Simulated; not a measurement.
# Sc3In5N4O4: random occupations of a lattice

This session takes Sc3In5N4O4 and sets out to place the elements on a lattice in several ways and compare the relaxed cells.

All numbers below are computed with an electronic-structure code (DFT PBE, scalar-relativistic, plane waves, PAW).

## Step 1: Starting point

The cell holds 16 atoms (In5N4O4Sc3): a = 5.846 Å, b = 7.218 Å, c = 7.218 Å, α = 120.00°, β = 90.00°, γ = 90.00°.

The sites of an ideal wurtzite lattice, at a guessed lattice constant, take 5 In, 3 Sc; 4 O, 4 N (sublattices apart by semicolons), with a shake of 0.02 Å. Warren-Cowley parameters of the first shell (negative: unlike neighbours preferred): In-Sc -0.07. In a cell this small the draw can fall short of the order aimed at.

Structure file:

```
CELL_PARAMETERS angstrom
0.00000 0.00000 -5.84647
3.60893 6.25085 0.00000
3.60893 -6.25085 0.00000
ATOMIC_POSITIONS crystal
N 0.62132 0.16976 0.33436
N 0.62409 0.66162 0.32729
N 0.11782 0.33185 0.16710
N 0.12036 0.83085 0.66674
O 0.62150 0.16701 0.82811
O 0.61956 0.67087 0.83356
O 0.12213 0.32840 0.66368
O 0.12131 0.83112 0.16450
Sc 0.00315 0.16682 0.33382
Sc 0.00036 0.66222 0.32678
Sc 0.49563 0.33218 0.16448
In 0.00118 0.16576 0.83071
In 0.99632 0.66981 0.83325
In 0.49847 0.33448 0.66203
In 0.50243 0.83334 0.66646
In 0.50217 0.83785 0.16867
```

## Step 2: Relaxation without symmetry, coarse mesh

A cheap relaxation: coarse mesh, no symmetry, loose thresholds.

File input.yaml:

```yaml
crystal:
  lattice:
    - [0.0, 0.0, -5.8464666]
    - [3.60893, 6.2508501, 0.0]
    - [3.60893, -6.2508501, 0.0]
  atoms:
    - { symbol: "N", position: [0.6213247176, 0.1697585624, 0.3343577586] }
    - { symbol: "N", position: [0.624093067, 0.6616234191, 0.3272884586] }
    - { symbol: "N", position: [0.117816169, 0.331853781, 0.1670986373] }
    - { symbol: "N", position: [0.1203607802, 0.8308498873, 0.6667374784] }
    - { symbol: O, position: [0.6215038272, 0.1670069129, 0.8281115366] }
    - { symbol: O, position: [0.619561008, 0.670874001, 0.8335559325] }
    - { symbol: O, position: [0.1221315931, 0.328398501, 0.6636818244] }
    - { symbol: O, position: [0.1213113167, 0.8311247036, 0.1644976396] }
    - { symbol: Sc, position: [0.0031487991, 0.1668208247, 0.3338207278] }
    - { symbol: Sc, position: [0.0003601739, 0.6622150237, 0.3267813781] }
    - { symbol: Sc, position: [0.4956256094, 0.3321845422, 0.1644765163] }
    - { symbol: In, position: [0.0011760558, 0.1657566149, 0.8307069522] }
    - { symbol: In, position: [0.996319686, 0.6698121886, 0.8332453051] }
    - { symbol: In, position: [0.4984745449, 0.3344796848, 0.6620338036] }
    - { symbol: In, position: [0.5024327727, 0.8333365153, 0.6664645483] }
    - { symbol: In, position: [0.5021687715, 0.8378545957, 0.1686710024] }
  symmetry: { detect: false }
basis:
  ecutwfc: 420
kpoints:
  mp_grid: { grid: [2, 2, 2], shift: [0.5, 0.5, 0.5] }
hamiltonian:
  xc: pbe
scf:
  occupations: { method: gaussian, width: 0.1 }
  lower_state_search: "off"
output:
  forces: true
  stress: true
  eigenvalues: true
relax:
  adjacent_minimum: "off"
  f_tol: 0.04
  max_steps: 50
  cell: { stress_tol: 0.3 }
```

Command:

```console
dft run input.yaml --threads 4 --pin off --max-ram 9216MiB --backend cpu --events-out ev --progress --plain --runs-dir out
```

Standard output, shortened:

```text
Warning: RAYON_NUM_THREADS=4 ignored (pool sized by the plan → 4); use --threads N
[...]
Pseudopotentials: kind: paw
Pseudopotential: N, paw, valence charge 5, recommended cutoff 420 eV (normal), N.paw
Pseudopotential: O, paw, valence charge 6, recommended cutoff 420 eV (normal), O.paw
Pseudopotential: Sc, paw, valence charge 11, recommended cutoff 420 eV (normal), Sc.paw
Pseudopotential: In, paw, valence charge 13, recommended cutoff 420 eV (normal), In.paw
Functional definition: PBE
[...]
Crystal: 16 atoms, lattice volume = 263.779 Å³
Basis set: ecut = 420 eV, 5119 PW (Γ), exchange–correlation on 80×100×100 points (8 copies of the dense FFT grid, shifted against one another)
[...]
relax step  13: F+E_penalty+E_count = -38211.07281813 eV  Δ(F+E_penalty+E_count) = +1.260e-2 eV  max|allowed force component| = 3.049e-1 eV/Å  Δτ_max = 0.1187 Å  P = -0.218 GPa  Ω = 257.165 Å³  energy of the carried Pulay correction = +1.535e-2 eV  (8 SCF iters, dr2 threshold 1.60e-6 eV, [...]
relax step  15: F+E_penalty+E_count = -38211.11618699 eV  Δ(F+E_penalty+E_count) = -8.793e-4 eV  max|allowed force component| = 6.165e-2 eV/Å  Δτ_max = 0.0307 Å  P = -0.172 GPa  Ω = 256.662 Å³  energy of the carried Pulay correction = +1.653e-2 eV  (7 SCF iters, dr2 threshold 3.34e-7 eV, accepted)
relax step  16: F+E_penalty+E_count = -38211.11698222 eV  Δ(F+E_penalty+E_count) = -7.952e-4 eV  max|allowed force component| = 4.846e-2 eV/Å  Δτ_max = 0.0376 Å  P = +0.036 GPa  Ω = 256.261 Å³  energy of the carried Pulay correction = +1.748e-2 eV  (7 SCF iters, dr2 threshold 2.38e-7 eV, [...]
```

## Step 3: More of the same log: elements placed on the wurtzite lattice at random

The log, continued:

```text
relax step  17: F+E_penalty+E_count = -38211.11863805 eV  Δ(F+E_penalty+E_count) = -2.451e-3 eV  max|allowed force component| = 1.253e-2 eV/Å  Δτ_max = 0.0094 Å  P = +0.006 GPa  Ω = 256.218 Å³  energy of the carried Pulay correction = +1.758e-2 eV  (9 SCF iters, accepted)
relax step  18: F+E_penalty+E_count = -38211.13290459 eV  Δ(F+E_penalty+E_count) = -1.427e-2 eV  max|allowed force component| = 1.256e-2 eV/Å  Δτ_max = 0.0000 Å  P = +0.048 GPa  Ω = 256.218 Å³  stress off target by 4.31e-1 GPa  SCF on the basis re-selected at this cell (its energy is not comparable with the rows above)  (6 SCF iters)
relax step  19: F+E_penalty+E_count = -38211.13030989 eV  Δ(F+E_penalty+E_count) = +2.595e-3 eV  max|allowed force component| = 1.159e-1 eV/Å  Δτ_max = 0.0451 Å  P = -0.132 GPa  Ω = 257.098 Å³  energy of the carried Pulay correction = -2.069e-3 eV  (7 SCF iters, dr2 threshold 4.65e-7 eV, rejected (line search))
relax step  20: F+E_penalty+E_count = -38211.13565746 eV  Δ(F+E_penalty+E_count) = -2.753e-3 eV  max|allowed force component| = 1.619e-2 eV/Å  Δτ_max = 0.0138 Å  P = +0.018 GPa  Ω = 256.423 Å³  energy of the carried Pulay correction = -4.900e-4 eV  (10 SCF iters, accepted)
Basis set: ecut = 420 eV, 5009 PW (Γ), exchange–correlation on 80×96×108 points (8 copies of the dense FFT grid, shifted against one another)
iter 1 solved again at ethr=9.94e-9 eV; its pass at ethr=3.10e-3 eV (dr2=1.41e-5 eV) is discarded
SCF iter   1: F=—  HF=-38211.136286 eV  |F-HF|=—  |Δ(HF+E_count)|=         —  Δρ=4.70e-5  dr2=3.56e-7  ethr=9.94e-9  ⟨swp⟩=3.8  Hψ=2427  notcnv=0
preconditioner: auto → Resta (q_TF=auto, 2.472 Å⁻¹)  ε∞=4.9  [insulator: Δε(μ)=1.314 eV  Ē_g=12.776 eV  σ=0.100 eV  W_gap=1.00  n_scr=66 (ndim 8)  ℏωp=25.2 eV  f_vac=0.015  D(μ)=0.00/eV (n_scr^D=0)  ε∞_Penn≈4.9]
SCF iter   2: F=—  HF=-38211.136173 eV  |F-HF|=—  |Δ(HF+E_count)|=   1.13e-4  Δρ=2.40e-5  dr2=9.40e-8  ethr=2.51e-10  ⟨swp⟩=2.0  Hψ=632  notcnv=0
SCF iter   3: F=—  HF=-38211.136185 eV  |F-HF|=—  |Δ(HF+E_count)|=   1.18e-5  Δρ=3.96e-6  dr2=2.82e-8  ethr=6.62e-11  ⟨swp⟩=2.0  Hψ=584  notcnv=0
SCF iter   4: F=-38211.136185 eV  HF=-38211.136185 eV  |F-HF|=5.53e-10  |Δ(HF+E_count)|=   5.76e-8  Δρ=6.66e-7  dr2=4.52e-10  ethr=4.06e-12  ⟨swp⟩=5.0  Hψ=1388  notcnv=0
SCF 21 converged in 4 iterations: F = -38211.136185 eV  dr2 = 4.52e-10
relax step  21: F+E_penalty+E_count = -38211.13618515 eV  Δ(F+E_penalty+E_count) = -5.277e-4 eV  max|allowed force component| = 1.615e-2 eV/Å  Δτ_max = 0.0000 Å  P = +0.021 GPa  Ω = 256.423 Å³  stress off target by 1.60e-1 GPa  SCF on the basis re-selected at this cell (its energy is not comparable with the rows above)  (4 SCF iters)
basis re-selected at this cell: Δ(F+E_penalty+E_count) = -5.277e-4 eV, ΔP = +0.003 GPa vs the last step (what re-selecting the basis moved, of the pressure what is left beyond the Pulay correction that the steps carried, after the strain that the cell walked since its last selection, with what the two solves' SCF thresholds leave and, on support functions, any second-order correction that the steps lacked; it is no measure of the basis error at this ecutwfc). The dense FFT grid was sized anew with the basis: this SCF ran on 40×48×54 points, the steps before it on 40×48×50, so part of this shift can come from that change (see relax.cell in the input reference). This SCF's stress stands 1.60e-1 GPa from its target on what of the cell is left free (relax.cell.stress_tol is 3.00e-1 GPa) and its largest allowed force component is 1.61e-2 eV/Å (relax.f_tol is 4.00e-2 eV/Å): within both
SCF converged after 4 iterations
Free energy (F): -38211.136185 eV
Harris-Foulkes:  -38211.136185 eV  (|F-HF|=5.53e-10)
Internal energy: -38211.136185 eV  (E = F + TS)
E sigma→0 (E₀):  -38211.136185 eV
Fermi energy:    9.788064 eV
--- Per-component energies (eV) ---
  E_band       = -608.402623
  E_kinetic    = 3218.867493
  E_local      = -10346.444824  (includes V_loc(G=0)·N_el)
  E_nonlocal   = 2458.917444
  E_hartree    = 3858.639977
  E_xc         = -1924.976093
  E_vxc        = -1566.447222  (∫ρ·V_xc dr)
  E_paw        = -24786.523883  (= ΣΔE_a)
  E_vpaw       = -2090.585324  (= ΣTr[D̂ρ^β])
  E_aug_tail   = 0.010087  (compensation charges beyond the density's cutoff)
  E_ewald      = -10689.626387
  E_smearing   = -0.000000  (= −TS)
  E_closure    = 0.000000  (closes the sum)
  Σ components = -38211.136185   (vs F -38211.136185, Δ=0.00e0)
--- Forces (eV/Å), atoms counted from 1 ---
  atom   1  N      0.00880414    -0.00636861    -0.00202448
  atom   2  N     -0.00204891     0.00074567     0.00140697
  atom   3  N      0.00320606    -0.00040457    -0.00337415
  atom   4  N      0.00511739    -0.01603256     0.00193388
  atom   5  O      0.00027280     0.01027938     0.00499632
  atom   6  O      0.00070738     0.01614848     0.00027010
  atom   7  O      0.00343852     0.00748486     0.00360793
  atom   8  O     -0.00946938     0.00048615     0.00470291
  atom   9  Sc    -0.00020801     0.00034812     0.00131102
  atom  10  Sc    -0.01019320    -0.00762255    -0.00155858
  atom  11  Sc     0.00645028     0.00219137     0.00410328
  atom  12  In     0.00245794     0.00370015    -0.01096383
  atom  13  In     0.00139148     0.00291431    -0.00190378
  atom  14  In    -0.00722613    -0.00707390     0.00606658
  atom  15  In     0.00117962    -0.00390109    -0.00241010
  atom  16  In    -0.00387496    -0.00289558    -0.00615853
  max |Σ_I F_I| component: 5.56e-6 eV/Å
--- Stress (GPa, compression-positive) ---
        0.027312      -0.065592      -0.041108
       -0.065592       0.092775       0.063838
       -0.041108       0.063838      -0.056948
  P = ⅓ Tr σ = 0.0210 GPa (0.210 kbar)
--- Band table (eV) ---
  k-point 0: bands = ["-39.7034", "-39.4765", "-39.4651", "-18.5230", "-18.4306", "-18.3921", "-18.2816", "-18.2533", "-18.2069", "-18.1818", "-18.1319", "-18.1052", "-9.2217", "-8.9460", "-8.8171", "-8.6402", "-6.0221", "-5.7495", "-5.6122", "-5.2634", "-5.1244", "-5.1006", "-5.0642", "-5.0387", "-5.0149", "-4.9996", "-4.9764", "-4.9480", "-4.9343", "-4.8888", "-4.8409", "-4.8109", "-4.7528", "-4.7227", "-4.6705", "-4.6333", "-4.6171", "-4.5787", "-4.5474", "-4.5339", "-4.3534", "-3.5566", "-3.4190", "-3.1537", "-2.9811", "2.8125", "3.0782", "3.4387", "3.7296", "4.0877", "4.7251", "4.9949", "5.1476", "5.2005", "5.4001", "5.5931", "5.7122", "5.8832", "6.1042", "6.2129", "6.3603", "6.4183", "6.5952", "6.6613", "6.7877", "6.9237", "7.0769", "7.2970", "7.4036", "8.8004", "9.0408", "10.7298", "10.9624", "11.4408", "11.8913", "11.9409", "12.1218", "12.3512", "12.5289", "12.6385", "12.7927", "12.9630", "12.9860", "13.0830", "13.2780", "13.4385", "13.5462"]
  k-point 1: bands = ["-39.7034", "-39.4765", "-39.4651", "-18.5228", "-18.4306", "-18.3921", "-18.2813", "-18.2534", "-18.2068", "-18.1817", "-18.1318", "-18.1053", "-9.2249", "-8.9497", "-8.8244", "-8.6371", "-6.0261", "-5.7548", "-5.6222", "-5.2749", "-5.1260", "-5.1061", "-5.0857", "-5.0411", "-5.0086", "-4.9931", "-4.9835", "-4.9611", "-4.9257", "-4.8719", "-4.8528", "-4.7894", "-4.7465", "-4.7071", "-4.6677", "-4.6339", "-4.6199", "-4.5786", "-4.5497", "-4.5090", "-4.3698", "-3.5754", "-3.4335", "-3.0854", "-2.9459", "2.8205", "2.9988", "3.2538", "3.7337", "4.1202", "4.7481", "4.9356", "5.0946", "5.2816", "5.4784", "5.6537", "5.7653", "5.9380", "6.0276", "6.2026", "6.3361", "6.4662", "6.6441", "6.7230", "6.8313", "7.0575", "7.1691", "7.2836", "7.3554", "8.4901", "9.0443", "10.4447", "11.0938", "11.2983", "11.6337", "11.9654", "12.1226", "12.3596", "12.4529", "12.5991", "12.7541", "12.9498", "13.1532", "13.1990", "13.3688", "13.5178", "13.7587"]
  k-point 2: bands = ["-39.7034", "-39.4765", "-39.4651", "-18.5225", "-18.4309", "-18.3921", "-18.2794", "-18.2620", "-18.2009", "-18.1752", "-18.1332", "-18.1093", "-9.2256", "-8.9496", "-8.8241", "-8.6372", "-6.0256", "-5.7540", "-5.6215", "-5.2774", "-5.1271", "-5.1099", "-5.0692", "-5.0327", "-5.0107", "-5.0028", "-4.9739", "-4.9585", "-4.9226", "-4.8954", "-4.8258", "-4.8135", "-4.7374", "-4.7132", "-4.6714", "-4.6366", "-4.6029", "-4.5948", "-4.5623", "-4.5014", "-4.3799", "-3.5812", "-3.3696", "-3.1139", "-2.9557", "2.6662", "2.9658", "3.4940", "3.7773", "3.9950", "4.7061", "4.9540", "5.1470", "5.2998", "5.3625", "5.6204", "5.8096", "6.0130", "6.1753", "6.2494", "6.3126", "6.4609", "6.6235", "6.6553", "6.8716", "7.0237", "7.1699", "7.2547", "7.3190", "8.3728", "9.1084", "10.7089", "11.0571", "11.3426", "11.6786", "11.9976", "12.1462", "12.2836", "12.3734", "12.6134", "12.7348", "12.9440", "13.0840", "13.2245", "13.3493", "13.5495", "13.6737"]
  k-point 3: bands = ["-39.7034", "-39.4765", "-39.4651", "-18.5229", "-18.4309", "-18.3921", "-18.2798", "-18.2619", "-18.2010", "-18.1753", "-18.1334", "-18.1093", "-9.2220", "-8.9443", "-8.8185", "-8.6401", "-6.0223", "-5.7503", "-5.6140", "-5.2646", "-5.1244", "-5.0992", "-5.0815", "-5.0364", "-5.0077", "-4.9922", "-4.9816", "-4.9590", "-4.9285", "-4.8970", "-4.8410", "-4.7909", "-4.7375", "-4.7241", "-4.6690", "-4.6355", "-4.6090", "-4.5800", "-4.5523", "-4.5218", "-4.3729", "-3.5770", "-3.4227", "-3.1494", "-2.9688", "2.7700", "3.0690", "3.5815", "3.8810", "3.9740", "4.5377", "5.0142", "5.1322", "5.2814", "5.4268", "5.5448", "5.6707", "5.8777", "6.0959", "6.1839", "6.2999", "6.3874", "6.5710", "6.7334", "6.8282", "6.9619", "7.1368", "7.2448", "7.3895", "8.7567", "9.1311", "10.7338", "11.0478", "11.6549", "11.8303", "11.9864", "12.0681", "12.2470", "12.4363", "12.6206", "12.7554", "12.8703", "13.0191", "13.1884", "13.2691", "13.4020", "13.6030"]
--- Relaxed structure (19 steps of the walk, 15 accepted, 2 SCFs on fresh bases) ---
  F+E_penalty+E_count = -38211.13618515 eV   max|allowed force component| = 1.615e-2 eV/Å   (the final SCF, on the basis selected at the relaxed cell)
  cell:  # Å, volume = 256.4225 Å³
    - [0.16350357249700637, -0.28533256165250676, -5.666580905854393]
    - [3.3729525043671136, 6.243177143873907, 0.20414007387764888]
    - [3.7732410676442902, -6.474283854410431, -0.40599633621963205]
  atoms:
    - { symbol: N, position: [0.6237393669826208, 0.18124936424078295, 0.32632102601776947] }
    - { symbol: N, position: [0.6509952918834043, 0.6630810685565985, 0.32529130864678835] }
    - { symbol: N, position: [0.14574736522098294, 0.3332290945004573, 0.1724299488338711] }
    - { symbol: N, position: [0.10634445764738304, 0.8199372243666996, 0.6460424359376725] }
    - { symbol: O, position: [0.6694721243720468, 0.14092448023462564, 0.8762659709993513] }
    - { symbol: O, position: [0.5221265559771283, 0.6597123855787134, 0.8029555409640033] }
    - { symbol: O, position: [0.025620563702846176, 0.33367652950921767, 0.6253991961210619] }
    - { symbol: O, position: [0.1716217867307548, 0.8725342170544838, 0.24592101867178764] }
    - { symbol: Sc, position: [-0.0028414646884043857, 0.15947193017493255, 0.3179234375041723] }
    - { symbol: Sc, position: [0.024879269023029667, 0.6677100663310752, 0.3362019231754797] }
    - { symbol: Sc, position: [0.5234023336739358, 0.3308217999759056, 0.17057360166998212] }
    - { symbol: In, position: [0.05187420428451345, 0.1768430081676634, 0.8385928292204453] }
    - { symbol: In, position: [0.9542633615120272, 0.6861969681318854, 0.8383775151749875] }
    - { symbol: In, position: [0.4569996595940665, 0.30449090966776376, 0.6460753423219688] }
    - { symbol: In, position: [0.4919315717136053, 0.8381851249850577, 0.6470358182730338] }
    - { symbol: In, position: [0.5516324444700604, 0.8258855867241388, 0.15612258626762518] }
```

Run time: 99 s. Hardware: 4 threads of Arm Neoverse V1, shared host; peak memory 0.78 GiB.

Relaxation path:

| step | energy from step 1 (eV/cell) | largest force component (eV/Å) | pressure (GPa) | volume (Å³) |
| --- | --- | --- | --- | --- |
| 1 | 0.0000 | 1.2955 | -1.60 | 263.78 |
| 2 | -1.0173 | 0.5720 | 0.44 | 259.33 |
| 3 | -1.1864 | 0.3423 | 0.26 | 260.73 |
| 4 | -1.2271 | 0.2399 | 0.20 | 260.26 |
| 5 | -1.3329 | 0.4634 | -0.37 | 260.31 |
| 6 | -1.5185 | 0.4229 | -0.94 | 260.14 |
| 7 | -1.6658 | 0.5977 | -1.00 | 259.87 |
| 8x | -1.4294 | 1.1750 | 0.78 | 259.01 |
| 9 | -1.8541 | 0.5776 | -0.38 | 259.02 |
| 10 | -2.0208 | 0.4432 | -0.35 | 258.33 |
| 11 | -2.2150 | 0.2612 | -0.37 | 257.57 |
| 12 | -2.2545 | 0.3001 | 0.06 | 256.32 |
| 13x | -2.2419 | 0.3049 | -0.22 | 257.17 |
| 14 | -2.2844 | 0.0731 | 0.13 | 256.02 |
| 15 | -2.2852 | 0.0616 | -0.17 | 256.66 |
| 16x | -2.2860 | 0.0485 | 0.04 | 256.26 |
| 17 | -2.2877 | 0.0125 | 0.01 | 256.22 |
| 18 | -2.3020 | 0.0126 | 0.05 | 256.22 |
| 19x | -2.2994 | 0.1159 | -0.13 | 257.10 |
| 20 | -2.3047 | 0.0162 | 0.02 | 256.42 |
| 21 | -2.3052 | 0.0161 | 0.02 | 256.42 |

Step 1 is the start. Steps 18, 21 repeat the geometry before on a plane-wave basis chosen anew for that cell, so the energy can jump there without any move; the table keeps such jumps. 4 steps were tried and not accepted (marked x).

| input's cell | before | after | change |
| --- | --- | --- | --- |
| a (Å) | 5.846 | 5.676 | -2.9 % |
| b (Å) | 7.218 | 7.099 | -1.6 % |
| c (Å) | 7.218 | 7.505 | +4.0 % |
| α (°) | 120.00 | 121.42 | +1.42° |
| β (°) | 90.00 | 83.58 | -6.42° |
| γ (°) | 90.00 | 93.40 | +3.40° |
| volume (Å³/atom) | 16.49 | 16.03 | -2.8 % |

Largest move: O7, 0.66 Å, apart from the change of the cell.

(Continued in part 2 of 2.)
